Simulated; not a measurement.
**InTe4P: a trial structure relaxed**

Aim: relax InTe4P from this start, RbAlF4 type (P4/mmm, No. 123), and see where it ends.

Method: DFT PBE, scalar-relativistic, plane waves, PAW.

**1. The starting structure**

Symmetry: P4/mmm, No. 123, tetragonal system. Conventional cell: a = 4.523 Å, b = 4.523 Å, c = 7.796 Å, α = 90.00°, β = 90.00°, γ = 90.00°. In (site symmetry 4/mmm) is surrounded by 8 Te at 3.64 Å. Around Te (site symmetry mmm) lie 2 P at 2.26 Å. Te (site symmetry 4mm) has 1 P at 2.16 Å in its first shell of neighbours. P (site symmetry 4/mmm) has 6 Te at 2.16 to 2.26 Å in its first shell of neighbours.

Structure file:

```cif
data_structure
_symmetry_space_group_name_H-M 'P4/mmm'
_symmetry_Int_Tables_number 123
_cell_length_a 4.5230
_cell_length_b 4.5230
_cell_length_c 7.7960
_cell_angle_alpha 90.000
_cell_angle_beta 90.000
_cell_angle_gamma 90.000
_cell_volume 159.49
loop_
_atom_site_label
_atom_site_type_symbol
_atom_site_symmetry_multiplicity
_atom_site_Wyckoff_symbol
_atom_site_fract_x
_atom_site_fract_y
_atom_site_fract_z
_atom_site_occupancy
In1 In 1 d 0.50000 0.50000 0.50000 1
Te1 Te 2 f 0.50000 0.00000 0.00000 1
Te2 Te 2 g 0.00000 0.00000 0.27700 1
P1 P 1 a 0.00000 0.00000 0.00000 1
```

**2. Probe: one point at the start**

File input.yaml:

```yaml
crystal:
  lattice:
    - [4.522983898, 0.0, 0.0]
    - [0.0, 4.522983898, 0.0]
    - [0.0, 0.0, 7.7959844637]
  atoms:
    - { symbol: In, position: [0.5, 0.5, 0.5] }
    - { symbol: Te, position: [0.5, 0.0, 0.0] }
    - { symbol: Te, position: [0.0, 0.5, 0.0] }
    - { symbol: Te, position: [0.0, 0.0, 0.277] }
    - { symbol: Te, position: [0.0, 0.0, 0.723] }
    - { symbol: P, position: [0.0, 0.0, 0.0] }
basis:
  ecutwfc: 420
kpoints:
  mp_grid: { grid: [4, 4, 4] }
hamiltonian:
  xc: pbe
scf:
  occupations: { method: gaussian, width: 0.1 }
  lower_state_search: "off"
output:
  forces: true
  stress: true
  eigenvalues: true
```

The run is started by

```bash
$ dft run input.yaml --threads 1 --pin off --max-ram 2560MiB --backend cpu --events-out ev --progress --plain --runs-dir out
```

The log of the run, cut to the lines that bear on the results:

```text
Warning: RAYON_NUM_THREADS=1 ignored (pool sized by the plan → 1); use --threads N
[...]
Pseudopotentials: kind: paw
Pseudopotential: In, paw, valence charge 13, recommended cutoff 420 eV (normal), In.paw
Pseudopotential: Te, paw, valence charge 16, recommended cutoff 420 eV (normal), Te.paw
Pseudopotential: P, paw, valence charge 5, recommended cutoff 420 eV (normal), P.paw
Functional definition: PBE
[...]
Crystal: 6 atoms, lattice volume = 159.485 Å³
Basis set: ecut = 420 eV, 3099 PW (Γ), exchange–correlation on 64×64×108 points (8 copies of the dense FFT grid, shifted against one another)
Bands: 50, of which v1, the nominal top of the filled ones, is band 41 counted from 1 (40 counted from 0)
Symmetry: 16 space group operations
[...]
SCF converged after 7 iterations
Free energy (F): -34263.757200 eV
[...]
E sigma→0 (E₀):  -34263.752864 eV
Entropy (-TS):   -0.008672 eV (-1.445 meV/atom)
Fermi energy:    10.792986 eV
[...]
--- Forces (eV/Å), atoms counted from 1 ---
  atom   1  In    -0.00000000    -0.00000000     0.00000000
  atom   2  Te     0.00000000     0.00000000     0.00000000
  atom   3  Te     0.00000000     0.00000000     0.00000000
  atom   4  Te     0.00000000     0.00000000     9.25261541
  atom   5  Te     0.00000000     0.00000000    -9.25261541
  atom   6  P      0.00000000     0.00000000     0.00000000
[...]
--- Stress (GPa, compression-positive) ---
       30.079739       0.000000       0.000000
        0.000000      30.079739       0.000000
        0.000000       0.000000      39.544065
  P = ⅓ Tr σ = 33.2345 GPa (332.345 kbar)
--- Band table (eV; the first three rows and the last of 18) ---
[...]
```

It took 8.9 s on 1 thread of Arm Neoverse V1, shared host; peak memory 0.44 GiB.

Read-out: pressure 33.2 GPa, largest force 9.25 eV/Å, gap on this mesh none (metal). With stress or forces this large, a rough relaxation on a coarse mesh goes ahead of the careful one.

(Continued in part 2 of 3.)
